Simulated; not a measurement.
# K5Ga2O6: the cost of one run

All numbers below are computed with an electronic-structure code (DFT PBE, plane waves, PAW, scalar-relativistic, no spin polarisation).

**1. Starting point**

The cell holds 13 atoms (Ga2K5O6): a = 6.638 Å, b = 6.638 Å, c = 6.528 Å, α = 96.41°, β = 96.41°, γ = 114.43°.

Coordinates:

```
K Ga O
1.0
     3.59447   -5.58040    0.00000
     3.59447    5.58040    0.00000
    -1.34603    0.00000    6.38821
K Ga O
5 2 6
Cartesian
  4.0322 0.0000 2.2522
  3.5945 -2.6912 0.0000
  2.9215 -3.4352 3.1941
  3.5945 2.6912 0.0000
  1.8107 0.0000 4.1360
  4.8121 0.0000 5.4471
  1.0308 0.0000 0.9411
  4.0965 -1.5314 4.6851
  6.2726 0.0000 1.0038
  -0.4296 0.0000 5.3844
  1.7464 1.5314 1.7031
  1.7464 -1.5314 1.7031
  4.0965 1.5314 4.6851
```

**2. Run 1**

270 steps of 1 fs under a Nosé-Hoover thermostat at 1500 K.

Contents of input.yaml:

```yaml
crystal:
  lattice:
    - [3.59447, -5.580402, 0.0]
    - [3.59447, 5.580402, 0.0]
    - [-1.346032, 0.0, 6.388212]
  atoms:
    - { symbol: K, position: [0.6269021, 0.6269021, 0.352563] }
    - { symbol: K, position: [0.7411336, 0.2588664, 0.0] }
    - { symbol: K, position: [0.8077944, 0.1922056, 0.5] }
    - { symbol: K, position: [0.2588664, 0.7411336, 0.0] }
    - { symbol: K, position: [0.3730979, 0.3730979, 0.647437] }
    - { symbol: Ga, position: [0.8290324, 0.8290324, 0.8526855] }
    - { symbol: Ga, position: [0.1709676, 0.1709676, 0.1473145] }
    - { symbol: O, position: [0.8443627, 0.5699411, 0.7334026] }
    - { symbol: O, position: [0.9019489, 0.9019489, 0.1571275] }
    - { symbol: O, position: [0.0980511, 0.0980511, 0.8428725] }
    - { symbol: O, position: [0.1556373, 0.4300589, 0.2665974] }
    - { symbol: O, position: [0.4300589, 0.1556373, 0.2665974] }
    - { symbol: O, position: [0.5699411, 0.8443627, 0.7334026] }
total_charge: -1
basis:
  ecutwfc: 420.0
kpoints:
  mp_grid: { grid: [2, 2, 2] }
hamiltonian:
  xc: pbe
scf:
  occupations: { method: fermi_dirac, width: 0.05 }
  lower_state_search: "off"
md:
  timestep: 1
  n_steps: 270
  ensemble: nvt_nose_hoover
  temperature: 1500.0
  initial_velocities: maxwell_boltzmann
  seed: 429747
  nose_hoover: { tau: 50.0, chain_length: 3 }
```

Command:

```bash
> dft run input.yaml --threads 1 --pin off --max-ram 3072MiB --backend cpu --events-out ev --progress --plain --runs-dir out
```

Q: Estimate wall time and peak memory on 1 thread of AMD EPYC 9R14 (Zen 4), shared host.

About 11 min, with a peak of 0.66 GiB.
